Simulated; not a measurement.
# Sn2GeSe2: a trial structure relaxed, part 3 of 4

The task: take a trial cell of Sn2GeSe2 to zero force and stress.

DFT PBE, scalar-relativistic, plane waves, PAW.

## (4) Another rough relaxation

The end of the coarse run is made exact in the group found at a tolerance of 0.06 Å and reduced to its primitive cell.

Input file input.yaml:

```yaml
crystal:
  lattice:
    - [5.7148042066, 0.0, 0.0]
    - [0.0, 5.7148042066, 0.0]
    - [0.0, 0.0, 5.2102137018]
  atoms:
    - { symbol: Sn, position: [0.0, 0.0, 0.5] }
    - { symbol: Sn, position: [0.5, 0.5, 0.0] }
    - { symbol: Ge, position: [0.5, 0.5, 0.5] }
    - { symbol: Se, position: [0.5, 0.0, 0.5] }
    - { symbol: Se, position: [0.0, 0.5, 0.5] }
basis:
  ecutwfc: 420
kpoints:
  mp_grid: { grid: [4, 4, 4] }
hamiltonian:
  xc: pbe
scf:
  occupations: { method: gaussian, width: 0.1 }
  lower_state_search: "off"
output:
  forces: true
  stress: true
  eigenvalues: true
relax:
  adjacent_minimum: "off"
  f_tol: 0.04
  max_steps: 70
  cell: { stress_tol: 0.4 }
```

Run with:

```
dft run input.yaml --threads 1 --pin off --max-ram 2560MiB --backend cpu --events-out ev --progress --plain --runs-dir out
```

Output, shortened:

```text
[...]
relax step   4: F+E_penalty+E_count = -27280.59668232 eV  Δ(F+E_penalty+E_count) = -7.332e-4 eV  max|allowed force component| = 5.315e-28 eV/Å  Δτ_max = 0.0000 Å  P = +0.032 GPa  Ω = 177.005 Å³  stress off target by 1.39e-1 GPa  SCF on the basis re-selected at this cell (its energy is not [...]
SCF converged after 8 iterations
Free energy (F): -27280.596682 eV
[...]
E sigma→0 (E₀):  -27280.591685 eV
[...]
    - [5.666813200896076, 3.9723949488886985e-34, 0.0]
    - [3.9723949488886985e-34, 5.666813200896076, 0.0]
    - [0.0, 0.0, 5.511971520523673]
  atoms:
    - { symbol: Sn, position: [6.3188842787572785e-37, 5.2657368989643935e-37, 0.5000000000000001] }
    - { symbol: Sn, position: [0.5, 0.5, 0.0] }
    - { symbol: Ge, position: [0.5, 0.5, 0.5000000000000001] }
    - { symbol: Se, position: [0.5, -5.2657368989644085e-37, 0.5000000000000001] }
    - { symbol: Se, position: [-6.740143230674432e-36, 0.5, 0.5000000000000001] }
```

Wall time 13 s (1 thread of AMD EPYC 9R45 (Zen 5), shared host); peak memory 0.55 GiB.

## (5) Relaxation on the finer mesh

The end of the coarse run is made exact in the group found at a tolerance of 0.06 Å and reduced to its primitive cell.

Input file input.yaml:

```yaml
crystal:
  lattice:
    - [5.6668132009, 0.0, 0.0]
    - [0.0, 5.6668132009, 0.0]
    - [0.0, 0.0, 5.5119715205]
  atoms:
    - { symbol: Sn, position: [0.0, 0.0, 0.5] }
    - { symbol: Sn, position: [0.5, 0.5, 0.0] }
    - { symbol: Ge, position: [0.5, 0.5, 0.5] }
    - { symbol: Se, position: [0.5, 0.0, 0.5] }
    - { symbol: Se, position: [0.0, 0.5, 0.5] }
basis:
  ecutwfc: 420
kpoints:
  mp_grid: { grid: [8, 8, 8] }
hamiltonian:
  xc: pbe
scf:
  occupations: { method: gaussian, width: 0.1 }
output:
  forces: true
  stress: true
  eigenvalues: true
  write_density: true
  write_potential: true
  elf: true
  volumetric_format: npy
relax:
  adjacent_minimum: "off"
  f_tol: 0.01
  max_steps: 80
  cell: { stress_tol: 0.05 }
```

Run with:

```
dft run input.yaml --threads 1 --pin off --max-ram 2560MiB --backend cpu --events-out ev --progress --plain --runs-dir out
```

Output:

```text
Warning: RAYON_NUM_THREADS=1 ignored (pool sized by the plan → 1); use --threads N
Engine: dft, x86_64-unknown-linux-gnu
Pseudopotentials: kind: paw
Pseudopotential: Sn, paw, valence charge 14, recommended cutoff 420 eV (normal), Sn.paw
Pseudopotential: Ge, paw, valence charge 14, recommended cutoff 420 eV (normal), Ge.paw
Pseudopotential: Se, paw, valence charge 16, recommended cutoff 420 eV (normal), Se.paw
Functional definition: PBE
  parameter kappa = 0.804
  parameter beta = 0.06672455060314922
  exchange = pbe_x(kappa = kappa, mu = beta*pi^2/3)
  correlation = pbe_c(beta = beta)
Crystal: 5 atoms, lattice volume = 177.005 Å³
Basis set: ecut = 420 eV, 3455 PW (Γ), exchange–correlation on 80×80×80 points (8 copies of the dense FFT grid, shifted against one another)
Bands: 45, of which v1, the nominal top of the filled ones, is band 37 counted from 1 (36 counted from 0)
Symmetry: 16 space group operations
Space group: P4/mmm (ITA 123), of the structure as read, at distance tolerance 5.6e-5 Å
k-points: 75 of 512
Non-local potential: Sn, projectors of the file, l = 0: 2, l = 1: 2, l = 2: 2, l = 3: 2
Non-local potential: Ge, projectors of the file, l = 0: 2, l = 1: 2, l = 2: 3, l = 3: 1
Non-local potential: Se, projectors of the file, l = 0: 2, l = 1: 2, l = 2: 3, l = 3: 1
PAW form: soft (Blöchl's): semilocal exchange-correlation on the pseudo side does not see the compensation charge
PAW one-centre angular grid: Sn, 590 points (default); XC on 64 Gauss nodes
PAW one-centre angular grid: Ge, 590 points (default); XC on 64 Gauss nodes
PAW one-centre angular grid: Se, 590 points (default); XC on 64 Gauss nodes
Initial density: superposition of atomic densities (neutral atoms: chi_scale 0, normalization atom), corrected by the library's trained network
Initial wavefunctions: pseudopotential atomic-orbital guess
Functional: x = pbe(κ = 0.804, μ = 0.2195149727645171), c = pbe(β = 0.06672455060314922)
SCF iter   1: F=—  HF=-27280.584068 eV  |F-HF|=—  |Δ(HF+E_count)|=         —  Δρ=4.43e-3  dr2=1.82e-1  ethr=1.77e-3  ⟨swp⟩=7.3  Hψ=13324  notcnv=0  defer=4
preconditioner: auto → LDOS  [metal: Δε(μ)=0.002 eV  Ē_g=8.082 eV  σ=0.100 eV  W_gap=0.01  n_scr=32 (ndim 8)  ℏωp=13.7 eV  f_vac=0.192  D(μ)=2.96/eV (n_scr^D=18)  β→1.0]
SCF iter   2: F=—  HF=-27280.551812 eV  |F-HF|=—  |Δ(HF+E_count)|=   3.23e-2  Δρ=1.18e-3  dr2=3.62e-3  ethr=2.46e-4  ⟨swp⟩=2.0  Hψ=4401  notcnv=0  defer=129
SCF iter   3: F=—  HF=-27280.551373 eV  |F-HF|=—  |Δ(HF+E_count)|=   4.39e-4  Δρ=5.51e-4  dr2=1.44e-3  ethr=4.89e-6  ⟨swp⟩=2.0  Hψ=6012  notcnv=0  defer=129
SCF iter   4: F=—  HF=-27280.551064 eV  |F-HF|=—  |Δ(HF+E_count)|=   3.08e-4  Δρ=2.18e-4  dr2=3.16e-4  ethr=1.95e-6  ⟨swp⟩=2.0  Hψ=5609  notcnv=0  defer=129
SCF iter   5: F=—  HF=-27280.551022 eV  |F-HF|=—  |Δ(HF+E_count)|=   4.24e-5  Δρ=6.54e-5  dr2=1.75e-5  ethr=4.27e-7  ⟨swp⟩=2.0  Hψ=4632  notcnv=0  defer=129
SCF iter   6: F=—  HF=-27280.551007 eV  |F-HF|=—  |Δ(HF+E_count)|=   1.46e-5  Δρ=2.10e-5  dr2=1.20e-6  ethr=2.37e-8  ⟨swp⟩=2.0  Hψ=5258  notcnv=0  defer=129
SCF iter   7: F=-27280.551008 eV  HF=-27280.551008 eV  |F-HF|=6.56e-8  |Δ(HF+E_count)|=   2.70e-7  Δρ=5.08e-6  dr2=9.84e-8  ethr=1.35e-10  ⟨swp⟩=12.6  Hψ=24147  notcnv=0
SCF 1 converged in 7 iterations: F = -27280.551008 eV  dr2 = 9.84e-8
relax step   1: F+E_penalty+E_count = -27280.55100773 eV  Δ(F+E_penalty+E_count) = +0.000e0 eV  max|allowed force component| = 2.611e-29 eV/Å  Δτ_max = 0.0000 Å  P = -0.020 GPa  Ω = 177.005 Å³  (7 SCF iters, dr2 threshold 1.00e-7 eV, accepted)
Crystal: 5 atoms, lattice volume = 176.782 Å³
Basis set: ecut = 420 eV, 3487 PW (Γ), exchange–correlation on 80×80×80 points (8 copies of the dense FFT grid, shifted against one another)
Initial density: handed on by an earlier stage of this run
Initial wavefunctions: those handed on with the density
iter 1 solved again at ethr=6.54e-7 eV; its pass at ethr=3.10e-3 eV (dr2=4.84e-4 eV) is discarded
SCF iter   1: F=—  HF=-27280.556868 eV  |F-HF|=—  |Δ(HF+E_count)|=         —  Δρ=4.52e-4  dr2=5.34e-4  ethr=6.54e-7  ⟨swp⟩=2.5  Hψ=17096  notcnv=0
preconditioner: auto → LDOS  [metal: Δε(μ)=0.013 eV  Ē_g=8.041 eV  σ=0.100 eV  W_gap=0.07  n_scr=32 (ndim 8)  ℏωp=13.7 eV  f_vac=0.191  D(μ)=3.28/eV (n_scr^D=18)  β→1.0]
SCF iter   2: F=—  HF=-27280.556743 eV  |F-HF|=—  |Δ(HF+E_count)|=   1.25e-4  Δρ=1.33e-4  dr2=5.37e-5  ethr=6.54e-7  ⟨swp⟩=2.0  Hψ=4879  notcnv=0
SCF iter   3: F=—  HF=-27280.556720 eV  |F-HF|=—  |Δ(HF+E_count)|=   2.26e-5  Δρ=5.23e-5  dr2=7.15e-6  ethr=7.26e-8  ⟨swp⟩=2.0  Hψ=6161  notcnv=0
SCF iter   4: F=—  HF=-27280.556718 eV  |F-HF|=—  |Δ(HF+E_count)|=   2.24e-6  Δρ=1.81e-5  dr2=9.01e-7  ethr=9.66e-9  ⟨swp⟩=2.0  Hψ=6164  notcnv=0
SCF iter   5: F=-27280.556718 eV  HF=-27280.556718 eV  |F-HF|=1.90e-8  |Δ(HF+E_count)|=   1.25e-7  Δρ=6.66e-6  dr2=1.66e-7  ethr=6.76e-10  ⟨swp⟩=10.9  Hψ=24180  notcnv=0
SCF 2 converged in 5 iterations: F = -27280.556718 eV  dr2 = 1.66e-7
relax step   2: F+E_penalty+E_count = -27280.55671787 eV  Δ(F+E_penalty+E_count) = -5.710e-3 eV  max|allowed force component| = 4.461e-29 eV/Å  Δτ_max = 0.0000 Å  P = -0.066 GPa  Ω = 176.782 Å³  energy of the carried Pulay correction = +1.137e-5 eV  (5 SCF iters, dr2 threshold 5.00e-7 eV, accepted)
Crystal: 5 atoms, lattice volume = 176.254 Å³
iter 1 solved again at ethr=2.08e-7 eV; its pass at ethr=3.10e-3 eV (dr2=1.54e-4 eV) is discarded
SCF iter   1: F=—  HF=-27280.556988 eV  |F-HF|=—  |Δ(HF+E_count)|=         —  Δρ=1.74e-4  dr2=1.49e-4  ethr=2.08e-7  ⟨swp⟩=2.2  Hψ=14827  notcnv=0
preconditioner: auto → LDOS  [metal: Δε(μ)=0.016 eV  Ē_g=8.050 eV  σ=0.100 eV  W_gap=0.09  n_scr=32 (ndim 8)  ℏωp=13.7 eV  f_vac=0.190  D(μ)=3.25/eV (n_scr^D=18)  β→1.0]
SCF iter   2: F=—  HF=-27280.556953 eV  |F-HF|=—  |Δ(HF+E_count)|=   3.46e-5  Δρ=6.92e-5  dr2=1.54e-5  ethr=2.02e-7  ⟨swp⟩=2.0  Hψ=4176  notcnv=0
SCF iter   3: F=—  HF=-27280.556929 eV  |F-HF|=—  |Δ(HF+E_count)|=   2.39e-5  Δρ=1.56e-5  dr2=6.58e-7  ethr=2.08e-8  ⟨swp⟩=2.0  Hψ=6159  notcnv=0
SCF iter   4: F=—  HF=-27280.556929 eV  |F-HF|=—  |Δ(HF+E_count)|=   4.38e-7  Δρ=5.25e-6  dr2=7.85e-8  ethr=6.57e-11  ⟨swp⟩=10.7  Hψ=29664  notcnv=0
SCF iter   5: F=-27280.556929 eV  HF=-27280.556929 eV  |F-HF|=5.93e-9  |Δ(HF+E_count)|=   2.65e-8  Δρ=2.22e-6  dr2=1.36e-8  ethr=6.57e-11  ⟨swp⟩=8.1  Hψ=19934  notcnv=0
SCF 3 converged in 5 iterations: F = -27280.556929 eV  dr2 = 1.36e-8
relax step   3: F+E_penalty+E_count = -27280.55692881 eV  Δ(F+E_penalty+E_count) = -2.109e-4 eV  max|allowed force component| = 1.769e-28 eV/Å  Δτ_max = 0.0000 Å  P = +0.012 GPa  Ω = 176.254 Å³  energy of the carried Pulay correction = +6.410e-5 eV  (5 SCF iters, dr2 threshold 4.86e-8 eV, accepted)
Initial wavefunctions: pseudopotential atomic-orbital guess (no wavefunctions were taken with the density)
iter 1 solved again at ethr=2.15e-7 eV; its pass at ethr=3.10e-3 eV (dr2=1.59e-4 eV) is discarded
SCF iter   1: F=—  HF=-27280.554415 eV  |F-HF|=—  |Δ(HF+E_count)|=         —  Δρ=1.99e-4  dr2=3.39e-6  ethr=2.15e-7  ⟨swp⟩=3.0  Hψ=20532  notcnv=0
preconditioner: auto → LDOS  [metal: Δε(μ)=0.019 eV  Ē_g=8.052 eV  σ=0.100 eV  W_gap=0.11  n_scr=32 (ndim 8)  ℏωp=13.7 eV  f_vac=0.189  D(μ)=3.25/eV (n_scr^D=18)  β→1.0]
SCF iter   2: F=—  HF=-27280.556859 eV  |F-HF|=—  |Δ(HF+E_count)|=   2.44e-3  Δρ=1.30e-5  dr2=9.69e-7  ethr=4.58e-9  ⟨swp⟩=2.8  Hψ=4603  notcnv=0
SCF iter   3: F=—  HF=-27280.556857 eV  |F-HF|=—  |Δ(HF+E_count)|=   1.37e-6  Δρ=7.07e-6  dr2=1.67e-7  ethr=1.31e-9  ⟨swp⟩=3.0  Hψ=6278  notcnv=0
SCF iter   4: F=—  HF=-27280.556859 eV  |F-HF|=—  |Δ(HF+E_count)|=   1.56e-6  Δρ=3.21e-6  dr2=4.74e-8  ethr=2.25e-10  ⟨swp⟩=2.0  Hψ=6109  notcnv=0
SCF iter   5: F=—  HF=-27280.556859 eV  |F-HF|=—  |Δ(HF+E_count)|=   2.27e-8  Δρ=1.34e-6  dr2=5.16e-9  ethr=6.41e-11  ⟨swp⟩=2.0  Hψ=6172  notcnv=0
SCF iter   6: F=—  HF=-27280.556859 eV  |F-HF|=—  |Δ(HF+E_count)|=   3.02e-8  Δρ=5.24e-7  dr2=7.42e-10  ethr=6.97e-12  ⟨swp⟩=2.0  Hψ=5427  notcnv=0
SCF iter   7: F=—  HF=-27280.556859 eV  |F-HF|=—  |Δ(HF+E_count)|=  4.95e-10  Δρ=1.45e-7  dr2=5.41e-11  ethr=1.00e-12  ⟨swp⟩=2.0  Hψ=6165  notcnv=0
SCF iter   8: F=-27280.556859 eV  HF=-27280.556859 eV  |F-HF|=7.28e-12  |Δ(HF+E_count)|=  6.91e-11  Δρ=3.58e-8  dr2=4.55e-12  ethr=1.00e-12  ⟨swp⟩=6.2  Hψ=13827  notcnv=0
SCF 4 converged in 8 iterations: F = -27280.556859 eV  dr2 = 4.55e-12
relax step   4: F+E_penalty+E_count = -27280.55685908 eV  Δ(F+E_penalty+E_count) = +6.973e-5 eV  max|allowed force component| = 1.972e-28 eV/Å  Δτ_max = 0.0000 Å  P = +0.012 GPa  Ω = 176.254 Å³  stress off target by 2.19e-2 GPa  SCF on the basis re-selected at this cell (its energy is not comparable with the rows above)  (8 SCF iters)
basis re-selected at this cell: Δ(F+E_penalty+E_count) = +6.973e-5 eV, ΔP = +0.000 GPa vs the last step (what re-selecting the basis moved, of the pressure what is left beyond the Pulay correction that the steps carried, after the strain that the cell walked since its last selection, with what the two solves' SCF thresholds leave and, on support functions, any second-order correction that the steps lacked; it is no measure of the basis error at this ecutwfc). This SCF's stress stands 2.19e-2 GPa from its target on what of the cell is left free (relax.cell.stress_tol is 5.00e-2 GPa) and its largest allowed force component is 1.97e-28 eV/Å (relax.f_tol is 1.00e-2 eV/Å): within both
SCF converged after 8 iterations
Free energy (F): -27280.556859 eV
Harris-Foulkes:  -27280.556859 eV  (|F-HF|=7.28e-12)
Internal energy: -27280.540598 eV  (E = F + TS)
E sigma→0 (E₀):  -27280.548728 eV
Entropy (-TS):   -0.016261 eV (-3.252 meV/atom)
Fermi energy:    5.872342 eV
--- Per-component energies (eV) ---
  E_band       = -1340.799541
  E_kinetic    = 713.489173
  E_local      = -11602.778997  (includes V_loc(G=0)·N_el)
  E_nonlocal   = -841.669341
  E_hartree    = 5704.465340
  E_xc         = -1047.069137
  E_vxc        = -449.233701  (∫ρ·V_xc dr)
  E_paw        = -14105.609735  (= ΣΔE_a)
  E_vpaw       = -569.536465  (= ΣTr[D̂ρ^β])
  E_aug_tail   = -0.000888  (compensation charges beyond the density's cutoff)
  E_ewald      = -6101.367011
  E_smearing   = -0.016261  (= −TS)
  E_closure    = 0.000000  (closes the sum)
  Σ components = -27280.556859   (vs F -27280.556859, Δ=0.00e0)
--- Forces (eV/Å), atoms counted from 1 ---
  atom   1  Sn     0.00000000    -0.00000000     0.00000000
  atom   2  Sn     0.00000000     0.00000000     0.00000000
  atom   3  Ge     0.00000000     0.00000000     0.00000000
  atom   4  Se     0.00000000    -0.00000000     0.00000000
  atom   5  Se    -0.00000000     0.00000000     0.00000000
  max |Σ_I F_I| component: 3.72e-28 eV/Å
--- Stress (GPa, compression-positive) ---
        0.007675       0.000000       0.000000
        0.000000       0.007675       0.000000
        0.000000       0.000000       0.021927
  P = ⅓ Tr σ = 0.0124 GPa (0.124 kbar)
--- Band table (eV; the first three rows and the last of 75) ---
  k-point 0: bands = ["-41.8873", "-41.8872", "-41.8837", "-41.8833", "-41.8539", "-41.8539", "-41.8376", "-41.8376", "-41.8335", "-41.8333", "-18.9736", "-18.9679", "-18.9424", "-18.9236", "-18.9236", "-16.4833", "-16.4797", "-16.3523", "-16.3523", "-16.3425", "-15.9946", "-15.9495", "-15.9495", "-15.9078", "-15.8721", "-7.7345", "-6.5595", "-2.9287", "0.0333", "0.6335", "0.6335", "1.2577", "1.6428", "2.7482", "2.7482", "4.2113", "4.5203", "6.7221", "6.7221", "7.9314", "9.2506", "9.7837", "10.4615", "10.4615", "10.7997"]
  k-point 1: bands = ["-41.8873", "-41.8872", "-41.8837", "-41.8833", "-41.8539", "-41.8539", "-41.8376", "-41.8376", "-41.8335", "-41.8333", "-18.9736", "-18.9679", "-18.9402", "-18.9234", "-18.9234", "-16.4833", "-16.4797", "-16.3527", "-16.3527", "-16.3446", "-15.9946", "-15.9495", "-15.9495", "-15.9078", "-15.8721", "-7.7277", "-6.5582", "-2.8763", "-0.1102", "0.5631", "0.6515", "0.6515", "2.4966", "2.7599", "2.7599", "4.1669", "4.6024", "6.5371", "6.5371", "7.8009", "9.6184", "9.8175", "10.5514", "10.5514", "11.0164"]
  k-point 2: bands = ["-41.8873", "-41.8872", "-41.8837", "-41.8833", "-41.8539", "-41.8539", "-41.8376", "-41.8376", "-41.8335", "-41.8333", "-18.9736", "-18.9678", "-18.9349", "-18.9228", "-18.9228", "-16.4833", "-16.4797", "-16.3539", "-16.3539", "-16.3499", "-15.9944", "-15.9495", "-15.9495", "-15.9078", "-15.8721", "-7.7111", "-6.5552", "-2.7151", "-0.7448", "0.3179", "0.6962", "0.6962", "2.7904", "2.7904", "3.1306", "4.0647", "5.1892", "6.1530", "6.1530", "7.5949", "9.9056", "10.5045", "10.6606", "10.6606", "11.6182"]
  k-point 74: bands = ["-41.8872", "-41.8872", "-41.8835", "-41.8835", "-41.8539", "-41.8539", "-41.8376", "-41.8375", "-41.8334", "-41.8334", "-18.9728", "-18.9679", "-18.9271", "-18.9219", "-18.9219", "-16.4834", "-16.4793", "-16.3573", "-16.3556", "-16.3556", "-15.9914", "-15.9500", "-15.9500", "-15.9000", "-15.8730", "-7.0152", "-7.0152", "-3.4318", "-2.2487", "-1.8456", "2.9652", "2.9652", "4.1507", "4.1618", "5.1050", "5.2382", "6.3043", "6.3043", "6.6207", "7.0297", "7.0297", "7.3398", "7.3398", "8.3791", "8.8982"]
--- Relaxed structure (3 steps of the walk, 3 accepted, 1 SCFs on fresh bases) ---
  F+E_penalty+E_count = -27280.55685908 eV   max|allowed force component| = 1.972e-28 eV/Å   (the final SCF, on the basis selected at the relaxed cell)
  cell:  # Å, volume = 176.2541 Å³
    - [5.687411594026045, 2.1867727433552777e-34, 0.0]
    - [2.1867727433552777e-34, 5.687411594026045, 0.0]
    - [0.0, 0.0, 5.448913116743419]
  atoms:
    - { symbol: Sn, position: [-2.971794140831359e-35, -5.9674847724087376e-36, 0.4999999999999999] }
    - { symbol: Sn, position: [0.49999999999999994, 0.49999999999999994, 0.0] }
    - { symbol: Ge, position: [0.49999999999999994, 0.49999999999999994, 0.4999999999999999] }
    - { symbol: Se, position: [0.49999999999999994, 1.1058764884130096e-35, 0.4999999999999999] }
    - { symbol: Se, position: [3.802197194255534e-35, 0.49999999999999994, 0.4999999999999999] }
```

Wall time 50 s (1 thread of AMD EPYC 9R45 (Zen 5), shared host); peak memory 0.78 GiB.

The steps of the relaxation:

| step | E - E(step 1) (eV/cell) | largest force component (eV/Å) | pressure (GPa) | volume (Å³) |
| --- | --- | --- | --- | --- |
| 1 | 0.0000 | 0.0000 | -0.02 | 177.00 |
| 2 | -0.0057 | 0.0000 | -0.07 | 176.78 |
| 3 | -0.0059 | 0.0000 | 0.01 | 176.25 |
| 4 | -0.0059 | 0.0000 | 0.01 | 176.25 |

Step 1 is the start. Step 4 repeats the geometry before it on a plane-wave basis chosen anew for that cell, so its energy need not be comparable with the rows above.

|  | before | after | change |
| --- | --- | --- | --- |
| a (Å) | 5.667 | 5.687 | +0.4 % |
| b (Å) | 5.667 | 5.687 | +0.4 % |
| c (Å) | 5.512 | 5.449 | -1.1 % |
| volume (Å³/atom) | 35.40 | 35.25 | -0.4 % |
| shortest distance (Å) | 2.756 | 2.724 | -1.1 % |
| space group (0.01 Å) | P4/mmm | P4/mmm | same |

Forces and stress were held to the start's 16 operations: a distortion of lower symmetry was not tested.

Density in a lattice plane of the grid's cell (edges 5.69 and 5.69 Å, at 0.500 of the third edge), which holds Sn and Ge and Se.

Ten even steps from '0' (0.07 e/Å³) to '9' (45.06 e/Å³):
```
210000000003430000000001
000000000000000000000000
000000000000000000000000
000000000000000000000000
000000000000000000000000
000000000000000000000000
000000000000000000000000
000000000000000000000000
431000000002420000000013
951000000015951000000015
431000000002420000000013
000000000000000000000000
000000000000000000000000
000000000000000000000000
000000000000000000000000
000000000000000000000000
000000000000000000000000
000000000000000000000000
210000000003430000000001
321000000015951000000012
```
Columns run along the first of these edges and rows up along the second, over one cell in 24 and 20 even steps from the bottom left corner. Atoms in the plane (fractional): Sn at (1.00, 1.00), Ge at (0.50, 0.50), Se at (0.50, 0.00), Se at (0.00, 0.50).

ELF in the same plane.

Ten even steps from ' ' (0.00) to '@' (0.78):
```
    ..--==--++##@@@@%%++--++%%@@@@##++--==--..  
..::--==----==**%%@@@@%%%%%%@@@@%%**==----==--::
--====----::::==##%%@@@@@@@@@@%%##==::::----====
--------::....::==**##%%%%%%##**==::....::------
++++==--::..  ..::--==++++++==--::..  ..::--==++
%%%%##**==::....::--==========--::....::==**##%%
@@@@@@%%##==::::--==============--::::==##%%@@@@
%%%%@@@@%%**==========--::--==========**%%@@@@%%
--++%%@@@@##++======::      ::======++##@@@@%%++
..--**@@@@%%++======..  ..  ..======++%%@@@@**--
--++%%@@@@##++======::      ::======++##@@@@%%++
%%%%@@@@%%**==========--::--==========**%%@@@@%%
@@@@@@%%##==::::--==============--::::==##%%@@@@
%%%%##**==::....::--==========--::....::==**##%%
++++==--::..  ..::--==++++++==--::..  ..::--==++
--------::....::==**##%%%%%%##**==::....::------
--====----::::==##%%@@@@@@@@@@%%##==::::----====
..::--==----==**%%@@@@%%%%%%@@@@%%**==----==--::
    ..--==--++##@@@@%%++--++%%@@@@##++--==--..  
      --==--++%%@@@@##--..--##@@@@%%++--==--    
```
Columns run along the first of these edges and rows up along the second, over one cell in 24 and 20 even steps from the bottom left corner. Atoms in the plane (fractional): Sn at (1.00, 1.00), Ge at (0.50, 0.50), Se at (0.50, 0.00), Se at (0.00, 0.50).

Both are smooth fields of the valence electrons: close to the nuclei they are not physical.

The highest ELF values outside the cores: 0.82 in the shell around Se, 1.0 Å from Se; 0.61 on the Ge–Sn line, 1.2 Å from Ge; 0.50 beside Sn, off the lines to its neighbours, 1.6 Å from Sn.

(Part 3 of 4 ends here.)
